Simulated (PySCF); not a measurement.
# CH6F2Ge2: NMR shifts at several levels of theory

How much do the NMR shifts of CH6F2Ge2 (`[F][GeH2][C@H](F)[GeH3]`) depend on the level of theory, and what does each level cost?

The runs use PySCF 2.14.0, with density-fitted response routines of our own; the level of theory stands in each step. All values are computed, except where a source is named. Atoms count from 0, in the outputs and in this text.

## Step 1: The molecule as given

11 atoms, charge 0, multiplicity 1; geometry from: GFN2-xTB. The atoms were then displaced at random by about 0.01 Å, so the start is not that level's minimum.

Bonds of the start (Å): F0–Ge1 1.75, Ge1–C2 2.00, C2–F3 1.40, C2–Ge4 1.97, Ge1–H5 1.51, Ge1–H6 1.50, C2–H7 1.11, Ge4–H8 1.46, Ge4–H9 1.50, Ge4–H10 1.50.

## Step 2: Geometry optimisation at PBE0-D3(BJ)/def2-SVP

Job settings and geometry (Å):

```
{"job": {"xc": "PBE0", "basis": "def2-SVP", "d3": "d3bj", "grid": 1, "shake": 0.01, "kind": "geom"}, "charge": 0, "multiplicity": 1}
F      2.192000    -0.420620    -1.507410
Ge     1.480250    -0.792170     0.048030
C      0.149340     0.668020     0.360530
F      0.131770     0.871280     1.747510
Ge    -1.679710     0.303200    -0.264130
H      2.671700    -0.745250     0.970610
H      0.946120    -2.173060    -0.179140
H      0.577400     1.608380    -0.052960
H     -1.714250     0.232060    -1.723100
H     -2.566420     1.407750     0.241380
H     -2.150100    -0.985420     0.343000
```

Started as:

```sh
$ OMP_NUM_THREADS=1 python probes_run.py task.json out
```

This one command runs all jobs of the session in turn.

What it wrote:

```text
step   0  E = -4393.93438320  max force = 0.029962
step   1  E = -4393.94003805  max force = 0.010063
step   2  E = -4393.94114561  max force = 0.002368
step   3  E = -4393.94120268  max force = 0.000607
step   4  E = -4393.94122092  max force = 0.000848
step   5  E = -4393.94122739  max force = 0.000671
step   6  E = -4393.94123347  max force = 0.000418
optimisation converged
```

It took 58 s on 1 thread of Arm Neoverse V2, shared host; peak memory 0.52 GiB.

The steps of the relaxation:

| step | energy from step 0 (eV) | largest force component (eV/Å) |
| --- | --- | --- |
| 0 | 0.0000 | 1.5407 |
| 1 | -0.1539 | 0.5175 |
| 2 | -0.1840 | 0.1218 |
| 3 | -0.1856 | 0.0312 |
| 4 | -0.1861 | 0.0436 |
| 5 | -0.1862 | 0.0345 |
| 6 | -0.1864 | 0.0215 |

Distances of close pairs at the start and the end, largest changes first:

| bond | before (Å) | after (Å) | change (Å) |
| --- | --- | --- | --- |
| Ge4–H8 | 1.461 | 1.539 | +0.078 |
| Ge1–H6 | 1.498 | 1.538 | +0.040 |
| Ge4–H10 | 1.500 | 1.538 | +0.037 |
| Ge1–C2 | 2.000 | 1.967 | -0.033 |
| Ge4–H9 | 1.504 | 1.537 | +0.033 |
| Ge1–H5 | 1.508 | 1.536 | +0.028 |
| C2–F3 | 1.402 | 1.391 | -0.011 |
| C2–H7 | 1.113 | 1.104 | -0.009 |

The next job starts from the end point, and lists it.

| at the end point | value |
| --- | --- |
| point group (found at 0.08 Å tolerance) | C1 |
| rotational constants (GHz, main isotopes) | 3.235, 0.952, 0.802 |
| dipole moment (D) | 0.91 |

## Step 3: Nuclear shieldings: PBE0/6-31G*

Job settings and geometry (Å):

```
{"job": {"kind": "nmr", "xc": "PBE0", "basis": "6-31G*", "pop": true}, "charge": 0, "multiplicity": 1}
F      2.032389    -0.149466    -1.664345
Ge     1.525066    -0.657861    -0.070569
C      0.148255     0.638999     0.470092
F      0.119296     0.675168     1.860410
Ge    -1.658323     0.213458    -0.203776
H      2.752491    -0.581732     0.849339
H      0.977787    -2.085866    -0.230210
H      0.459889     1.628639     0.092279
H     -1.591909     0.143086    -1.739607
H     -2.651144     1.295555     0.248830
H     -2.075828    -1.152432     0.365545
```

Level: GIAO PBE0/6-31G* NMR shielding, non-relativistic, gas phase.

What it wrote:

```text
coarse grid: 45448 points
cycle   1  E = -4393.9455826769  dE = -9.632e-01  |g| = 8.700e-01  |ddm| = 3.028e+00
cycle   2  E = -4393.7617970837  dE =  1.838e-01  |g| = 1.392e+00  |ddm| = 1.664e+00
cycle   3  E = -4394.0547714419  dE = -2.930e-01  |g| = 1.375e-01  |ddm| = 1.111e+00
cycle   4  E = -4394.0574162767  dE = -2.645e-03  |g| = 3.826e-02  |ddm| = 1.221e-01
cycle   5  E = -4394.0576264482  dE = -2.102e-04  |g| = 9.714e-03  |ddm| = 3.277e-02
cycle   6  E = -4394.0576413340  dE = -1.489e-05  |g| = 2.688e-03  |ddm| = 8.644e-03
cycle   7  E = -4394.0576423803  dE = -1.046e-06  |g| = 5.702e-04  |ddm| = 1.969e-03
final grid: 92728 points
cycle   8  E = -4394.0576504321  dE =  4.659e-08  |g| = 7.937e-04  |ddm| = 1.393e-03
cycle   9  E = -4394.0576502647  dE =  1.674e-07  |g| = 1.167e-03  |ddm| = 1.636e-03
cycle  10  E = -4394.0576505856  dE = -3.210e-07  |g| = 7.020e-05  |ddm| = 9.359e-04
cycle  11  E = -4394.0576505866  dE = -9.450e-10  |g| = 8.973e-06  |ddm| = 6.330e-05
converged SCF energy = -4394.0576505866

GIAO shielding tensors (ppm)
atom      isotropic    diamagn.    paramagn.     s11        s22        s33       span
  0 F      415.826     466.168     -50.342    389.038    403.252    455.188     66.150
  1 Ge    1502.155    2758.102   -1255.946   1424.989   1462.101   1619.376    194.388
  2 C      116.722     239.207    -122.484     66.822     91.578    191.767    124.945
  3 F      471.667     468.469       3.198    445.567    465.652    503.782     58.215
  4 Ge    1700.378    2759.727   -1059.349   1623.521   1709.438   1768.174    144.653
  5 H       25.937      27.703      -1.767     19.665     21.152     36.993     17.329
  6 H       26.162      28.914      -2.752     20.118     22.148     36.220     16.103
  7 H       26.825      27.650      -0.825     25.406     26.237     28.831      3.425
  8 H       27.697      29.066      -1.368     21.125     23.712     38.256     17.131
  9 H       27.426      28.058      -0.632     20.919     22.383     38.977     18.058
 10 H       27.640      29.294      -1.654     21.216     23.601     38.102     16.886
```

Wall time 12 s (1 thread of Arm Neoverse V2, shared host); peak memory 0.7 GiB.

Shifts follow as δ = σ(reference) − σ, with reference shieldings (ppm) from runs at the same level and on the same kind of geometry: 1H TMS 31.96, 13C TMS 194.1, 19F CFCl3 198.9, 73Ge GeMe4 1541. The references are single molecules in the gas phase, so shifts against H2O, NH3, PH3, H3PO4 or CFCl3 are not on the usual liquid scales and can be off by tens of ppm. Atoms listed in one row are averaged.

| atoms | environment | σ (ppm) | δ (ppm) |
| --- | --- | --- | --- |
| C2 | sp3 CH bonded to F and 2 Ge | 116.7 | 77.4 |
| H5 | hydrogen on a germanium bonded to C, F | 25.94 | 6.03 |
| H6 | hydrogen on a germanium bonded to C, F | 26.16 | 5.80 |
| H7 | hydrogen on an sp3 CH bonded to F and 2 Ge | 26.82 | 5.14 |
| H8, H9, H10 | hydrogen on a germanium bonded to C | 27.59 | 4.38 |
| F0 | fluorine bonded to Ge | 415.8 | -216.9 |
| F3 | fluorine on an sp3 carbon | 471.7 | -272.8 |
| Ge1 | germanium bonded to C, F, 2 H | 1502 | 39 |
| Ge4 | germanium bonded to C, 3 H | 1700 | -159 |

Charges from the same density, by scheme (e):

| atoms | Mulliken | IAO | Hirshfeld | ESP fit |
| --- | --- | --- | --- | --- |
| F0 | -0.42 | -0.52 | -0.25 | -0.29 |
| Ge1 | 0.40 | 0.91 | 0.39 | 0.37 |
| C2 | 0.04 | -0.30 | -0.08 | 0.02 |
| F3 | -0.33 | -0.30 | -0.11 | -0.19 |
| Ge4 | -0.06 | 0.42 | 0.25 | 0.04 |

Mayer bond orders: F0–Ge1 0.92, Ge1–C2 0.93, C2–F3 0.81, C2–Ge4 0.94.

## Step 4: NMR shieldings: PBE0/def2-SVP

Settings changed since step 3:

```diff
@@ -1,2 +1,2 @@
-{"job": {"kind": "nmr", "xc": "PBE0", "basis": "6-31G*", "pop": true}, "charge": 0, "multiplicity": 1}
+{"job": {"kind": "nmr", "xc": "PBE0", "basis": "def2-SVP", "pop": true}, "charge": 0, "multiplicity": 1}
 F      2.032389    -0.149466    -1.664345
```

With the program's defaults for keys left out, this is: GIAO PBE0/def2-SVP NMR shielding, non-relativistic, gas phase.

What it wrote:

```text
coarse grid: 45448 points
cycle   1  E = -4393.8226778361  dE = -1.012e+00  |g| = 8.551e-01  |ddm| = 3.230e+00
cycle   2  E = -4393.6448703894  dE =  1.778e-01  |g| = 1.359e+00  |ddm| = 1.741e+00
cycle   3  E = -4393.9307248210  dE = -2.859e-01  |g| = 1.377e-01  |ddm| = 1.169e+00
cycle   4  E = -4393.9334195549  dE = -2.695e-03  |g| = 3.989e-02  |ddm| = 1.324e-01
cycle   5  E = -4393.9336458705  dE = -2.263e-04  |g| = 9.971e-03  |ddm| = 3.491e-02
cycle   6  E = -4393.9336612125  dE = -1.534e-05  |g| = 3.022e-03  |ddm| = 9.270e-03
cycle   7  E = -4393.9336625429  dE = -1.330e-06  |g| = 5.457e-04  |ddm| = 2.269e-03
final grid: 92728 points
cycle   8  E = -4393.9337002072  dE =  4.045e-08  |g| = 7.825e-04  |ddm| = 1.519e-03
cycle   9  E = -4393.9337000440  dE =  1.632e-07  |g| = 1.146e-03  |ddm| = 1.698e-03
cycle  10  E = -4393.9337003573  dE = -3.133e-07  |g| = 6.843e-05  |ddm| = 9.774e-04
cycle  11  E = -4393.9337003582  dE = -8.949e-10  |g| = 8.388e-06  |ddm| = 6.096e-05
converged SCF energy = -4393.9337003582

GIAO shielding tensors (ppm)
atom      isotropic    diamagn.    paramagn.     s11        s22        s33       span
  0 F      422.022     468.736     -46.713    398.438    410.137    457.492     59.054
  1 Ge    1462.200    2754.195   -1291.994   1374.708   1423.449   1588.444    213.735
  2 C      117.402     247.479    -130.077     64.102     90.265    197.839    133.738
  3 F      480.990     470.380      10.610    438.602    485.407    518.960     80.358
  4 Ge    1681.374    2754.847   -1073.472   1606.344   1690.393   1747.387    141.043
  5 H       25.776      27.557      -1.781     19.856     20.949     36.523     16.667
  6 H       25.987      28.661      -2.674     20.107     22.139     35.716     15.609
  7 H       26.254      29.854      -3.600     25.084     25.723     27.953      2.869
  8 H       27.227      28.788      -1.561     20.727     23.209     37.745     17.018
  9 H       26.975      27.867      -0.892     20.552     21.966     38.407     17.855
 10 H       27.260      28.915      -1.656     20.993     23.190     37.595     16.603
```

Wall time 13 s (1 thread of Arm Neoverse V2, shared host); peak memory 0.89 GiB.

In short: δ C2 76.3, F0 -207.4, F3 -266.3, Ge1 -4, H5 5.57, H6 5.35 ppm.

## Step 5: Nuclear shieldings: PBE0/def2-TZVP

Settings changed since step 4:

```diff
@@ -1,2 +1,2 @@
-{"job": {"kind": "nmr", "xc": "PBE0", "basis": "def2-SVP", "pop": true}, "charge": 0, "multiplicity": 1}
+{"job": {"kind": "nmr", "xc": "PBE0", "basis": "def2-TZVP", "pop": true}, "charge": 0, "multiplicity": 1}
 F      2.032389    -0.149466    -1.664345
```

Level: GIAO PBE0/def2-TZVP NMR shielding, non-relativistic, gas phase.

What it wrote:

```text
coarse grid: 45448 points
cycle   1  E = -4394.6149908986  dE = -9.561e-01  |g| = 1.129e+00  |ddm| = 2.563e+00
cycle   2  E = -4394.4015171382  dE =  2.135e-01  |g| = 1.698e+00  |ddm| = 1.313e+00
cycle   3  E = -4394.7441810761  dE = -3.427e-01  |g| = 2.244e-01  |ddm| = 8.871e-01
cycle   4  E = -4394.7505404115  dE = -6.359e-03  |g| = 3.903e-02  |ddm| = 1.240e-01
cycle   5  E = -4394.7507048211  dE = -1.644e-04  |g| = 1.285e-02  |ddm| = 2.504e-02
cycle   6  E = -4394.7507313803  dE = -2.656e-05  |g| = 4.030e-03  |ddm| = 1.069e-02
cycle   7  E = -4394.7507338517  dE = -2.471e-06  |g| = 7.415e-04  |ddm| = 2.470e-03
final grid: 92728 points
cycle   8  E = -4394.7506060329  dE = -1.718e-08  |g| = 1.035e-03  |ddm| = 2.138e-03
cycle   9  E = -4394.7506057828  dE =  2.501e-07  |g| = 1.562e-03  |ddm| = 1.498e-03
cycle  10  E = -4394.7506062328  dE = -4.501e-07  |g| = 9.703e-05  |ddm| = 8.749e-04
cycle  11  E = -4394.7506062345  dE = -1.654e-09  |g| = 1.848e-05  |ddm| = 6.481e-05
cycle  12  E = -4394.7506062345  dE = -5.002e-11  |g| = 3.259e-06  |ddm| = 1.335e-05
converged SCF energy = -4394.7506062345

GIAO shielding tensors (ppm)
atom      isotropic    diamagn.    paramagn.     s11        s22        s33       span
  0 F      424.313     469.899     -45.585    392.420    420.488    460.032     67.612
  1 Ge    1361.222    2758.506   -1397.284   1274.797   1321.823   1487.047    212.250
  2 C      105.431     240.665    -135.233     50.877     74.815    190.602    139.725
  3 F      465.230     465.962      -0.733    410.056    472.714    512.919    102.864
  4 Ge    1584.041    2759.675   -1175.634   1496.646   1588.017   1667.460    170.814
  5 H       25.659      27.502      -1.843     19.853     20.984     36.139     16.286
  6 H       25.879      28.201      -2.323     20.179     22.116     35.341     15.162
  7 H       26.236      28.971      -2.735     24.758     26.134     27.816      3.059
  8 H       27.235      28.662      -1.427     20.850     23.182     37.671     16.821
  9 H       26.954      28.172      -1.218     20.632     21.991     38.240     17.609
 10 H       27.238      28.774      -1.536     21.024     23.222     37.468     16.443
```

It took 29 s on 1 thread of Arm Neoverse V2, shared host; peak memory 1.1 GiB.

Key values: δ C2 81.2, F0 -245.5, F3 -286.4, Ge1 12, H5 5.82, H6 5.60 ppm.

## Step 6: Shielding tensors: PBE0/cc-pVDZ

Settings changed since step 5:

```diff
@@ -1,2 +1,2 @@
-{"job": {"kind": "nmr", "xc": "PBE0", "basis": "def2-TZVP", "pop": true}, "charge": 0, "multiplicity": 1}
+{"job": {"kind": "nmr", "xc": "PBE0", "basis": "cc-pVDZ", "pop": true}, "charge": 0, "multiplicity": 1}
 F      2.032389    -0.149466    -1.664345
```

With the program's defaults for keys left out, this is: GIAO PBE0/cc-pVDZ NMR shielding, non-relativistic, gas phase.

What it wrote:

```text
coarse grid: 45448 points
cycle   1  E = -4394.4849497249  dE = -9.156e-01  |g| = 7.471e-01  |ddm| = 5.649e+00
cycle   2  E = -4394.3176173762  dE =  1.673e-01  |g| = 1.255e+00  |ddm| = 2.963e+00
cycle   3  E = -4394.5820040274  dE = -2.644e-01  |g| = 9.372e-02  |ddm| = 1.783e+00
cycle   4  E = -4394.5833391954  dE = -1.335e-03  |g| = 4.753e-02  |ddm| = 2.136e-01
cycle   5  E = -4394.5837468018  dE = -4.076e-04  |g| = 8.752e-03  |ddm| = 7.106e-02
cycle   6  E = -4394.5837589683  dE = -1.217e-05  |g| = 2.574e-03  |ddm| = 1.867e-02
cycle   7  E = -4394.5837602276  dE = -1.259e-06  |g| = 7.601e-04  |ddm| = 5.043e-03
final grid: 92728 points
cycle   8  E = -4394.5837849493  dE =  1.071e-07  |g| = 1.078e-03  |ddm| = 3.509e-03
cycle   9  E = -4394.5837846084  dE =  3.410e-07  |g| = 1.604e-03  |ddm| = 4.485e-03
cycle  10  E = -4394.5837852524  dE = -6.440e-07  |g| = 1.061e-04  |ddm| = 2.581e-03
cycle  11  E = -4394.5837852543  dE = -1.952e-09  |g| = 1.149e-05  |ddm| = 1.450e-04
cycle  12  E = -4394.5837852543  dE = -2.001e-11  |g| = 2.439e-06  |ddm| = 3.302e-05
converged SCF energy = -4394.5837852543

GIAO shielding tensors (ppm)
atom      isotropic    diamagn.    paramagn.     s11        s22        s33       span
  0 F      426.906     467.418     -40.512    397.303    417.483    465.932     68.629
  1 Ge    1531.888    2755.138   -1223.250   1449.204   1491.778   1654.681    205.478
  2 C      117.902     243.248    -125.346     64.524     91.338    197.844    133.321
  3 F      473.480     470.573       2.907    433.024    475.007    512.409     79.385
  4 Ge    1732.314    2755.560   -1023.246   1656.448   1736.699   1803.795    147.347
  5 H       25.692      27.660      -1.968     19.676     20.854     36.544     16.867
  6 H       25.932      28.791      -2.859     19.989     22.023     35.785     15.796
  7 H       26.058      29.411      -3.353     24.839     25.694     27.640      2.802
  8 H       27.248      28.932      -1.685     20.760     23.146     37.837     17.078
  9 H       26.917      28.048      -1.131     20.470     21.827     38.455     17.985
 10 H       27.227      29.072      -1.845     20.905     23.095     37.681     16.776
```

Wall time 13 s (1 thread of Arm Neoverse V2, shared host); peak memory 0.85 GiB.

In short: δ C2 78.9, F0 -226.0, F3 -272.5, Ge1 11, H5 5.60, H6 5.36 ppm.

## Step 7: Shielding tensors: PBE0/cc-pVTZ

Settings changed since step 6:

```diff
@@ -1,2 +1,2 @@
-{"job": {"kind": "nmr", "xc": "PBE0", "basis": "cc-pVDZ", "pop": true}, "charge": 0, "multiplicity": 1}
+{"job": {"kind": "nmr", "xc": "PBE0", "basis": "cc-pVTZ", "pop": true}, "charge": 0, "multiplicity": 1}
 F      2.032389    -0.149466    -1.664345
```

Level: GIAO PBE0/cc-pVTZ NMR shielding, non-relativistic, gas phase.

What it wrote:

```text
coarse grid: 45448 points
cycle   1  E = -4394.6990925538  dE = -9.539e-01  |g| = 9.133e-01  |ddm| = 5.638e+00
cycle   2  E = -4394.5138021209  dE =  1.853e-01  |g| = 1.446e+00  |ddm| = 2.191e+00
cycle   3  E = -4394.8097284376  dE = -2.959e-01  |g| = 1.782e-01  |ddm| = 1.401e+00
cycle   4  E = -4394.8137697660  dE = -4.041e-03  |g| = 3.949e-02  |ddm| = 2.139e-01
cycle   5  E = -4394.8139545858  dE = -1.848e-04  |g| = 1.648e-02  |ddm| = 5.617e-02
cycle   6  E = -4394.8139963905  dE = -4.180e-05  |g| = 3.568e-03  |ddm| = 2.090e-02
cycle   7  E = -4394.8139981541  dE = -1.764e-06  |g| = 9.101e-04  |ddm| = 3.908e-03
final grid: 92728 points
cycle   8  E = -4394.8138285193  dE =  8.924e-08  |g| = 1.328e-03  |ddm| = 3.972e-03
cycle   9  E = -4394.8138280333  dE =  4.860e-07  |g| = 2.014e-03  |ddm| = 4.455e-03
cycle  10  E = -4394.8138289123  dE = -8.790e-07  |g| = 1.305e-04  |ddm| = 2.632e-03
cycle  11  E = -4394.8138289151  dE = -2.799e-09  |g| = 1.575e-05  |ddm| = 1.521e-04
cycle  12  E = -4394.8138289151  dE = -4.275e-11  |g| = 4.332e-06  |ddm| = 2.418e-05
converged SCF energy = -4394.8138289151

GIAO shielding tensors (ppm)
atom      isotropic    diamagn.    paramagn.     s11        s22        s33       span
  0 F      424.498     466.982     -42.484    398.167    414.504    460.825     62.657
  1 Ge    1399.687    2755.227   -1355.540   1312.671   1359.890   1526.500    213.830
  2 C      106.448     237.721    -131.272     52.596     76.311    190.437    137.841
  3 F      466.084     468.413      -2.329    418.003    470.018    510.230     92.227
  4 Ge    1621.549    2755.634   -1134.085   1539.388   1622.490   1702.768    163.380
  5 H       25.645      27.767      -2.121     19.839     20.975     36.122     16.283
  6 H       25.846      28.838      -2.992     20.119     22.103     35.318     15.199
  7 H       25.959      28.827      -2.868     24.520     25.801     27.557      3.036
  8 H       27.202      28.908      -1.706     20.802     23.133     37.672     16.870
  9 H       26.931      28.167      -1.236     20.621     21.949     38.224     17.603
 10 H       27.214      29.082      -1.868     20.987     23.197     37.459     16.472
```

Wall time 40 s (1 thread of Arm Neoverse V2, shared host); peak memory 1.2 GiB.

Key values: δ C2 80.8, F0 -241.9, F3 -283.5, Ge1 16, H5 5.65, H6 5.44 ppm.

## Step 8: NMR shieldings: PBE0/aug-cc-pVDZ

Settings changed since step 7:

```diff
@@ -1,2 +1,2 @@
-{"job": {"kind": "nmr", "xc": "PBE0", "basis": "cc-pVTZ", "pop": true}, "charge": 0, "multiplicity": 1}
+{"job": {"kind": "nmr", "xc": "PBE0", "basis": "aug-cc-pVDZ", "pop": true}, "charge": 0, "multiplicity": 1}
 F      2.032389    -0.149466    -1.664345
```

Method: GIAO PBE0/aug-cc-pVDZ NMR shielding, non-relativistic, gas phase.

What it wrote:

```text
coarse grid: 45448 points
cycle   1  E = -4394.5316047368  dE = -9.407e-01  |g| = 6.773e-01  |ddm| = 6.304e+00
cycle   2  E = -4394.3863586685  dE =  1.452e-01  |g| = 1.164e+00  |ddm| = 2.515e+00
cycle   3  E = -4394.6121414429  dE = -2.258e-01  |g| = 8.970e-02  |ddm| = 1.414e+00
cycle   4  E = -4394.6133682408  dE = -1.227e-03  |g| = 3.989e-02  |ddm| = 2.342e-01
cycle   5  E = -4394.6136387531  dE = -2.705e-04  |g| = 1.194e-02  |ddm| = 6.436e-02
cycle   6  E = -4394.6136622593  dE = -2.351e-05  |g| = 2.394e-03  |ddm| = 2.276e-02
cycle   7  E = -4394.6136632732  dE = -1.014e-06  |g| = 7.667e-04  |ddm| = 5.063e-03
final grid: 92728 points
cycle   8  E = -4394.6136884870  dE =  9.012e-08  |g| = 1.085e-03  |ddm| = 5.935e-03
cycle   9  E = -4394.6136881440  dE =  3.430e-07  |g| = 1.595e-03  |ddm| = 4.988e-03
cycle  10  E = -4394.6136888004  dE = -6.564e-07  |g| = 1.037e-04  |ddm| = 2.887e-03
cycle  11  E = -4394.6136888022  dE = -1.803e-09  |g| = 9.103e-06  |ddm| = 1.285e-04
cycle  12  E = -4394.6136888022  dE = -1.000e-11  |g| = 2.760e-06  |ddm| = 3.063e-05
converged SCF energy = -4394.6136888022

GIAO shielding tensors (ppm)
atom      isotropic    diamagn.    paramagn.     s11        s22        s33       span
  0 F      430.179     472.995     -42.816    396.896    426.312    467.328     70.433
  1 Ge    1525.645    2754.958   -1229.313   1438.745   1485.497   1652.692    213.947
  2 C      116.450     222.365    -105.914     63.197     88.884    197.270    134.074
  3 F      463.089     475.740     -12.651    412.391    473.257    503.618     91.227
  4 Ge    1734.365    2758.933   -1024.568   1655.920   1730.676   1816.500    160.580
  5 H       25.502      26.448      -0.945     19.578     20.803     36.126     16.549
  6 H       25.721      27.282      -1.561     19.931     21.903     35.330     15.399
  7 H       25.964      32.794      -6.830     24.457     25.817     27.617      3.160
  8 H       27.121      28.140      -1.019     20.626     23.050     37.686     17.059
  9 H       26.863      27.283      -0.420     20.495     21.864     38.231     17.736
 10 H       27.143      28.187      -1.044     20.847     23.095     37.487     16.640
```

Run time: 25 s. Hardware: 1 thread of Arm Neoverse V2, shared host; peak memory 1 GiB.

Key values: δ C2 78.7, F0 -236.0, F3 -268.9, Ge1 -12, H5 5.89, H6 5.67 ppm.

(Part 1 of 2 ends here.)
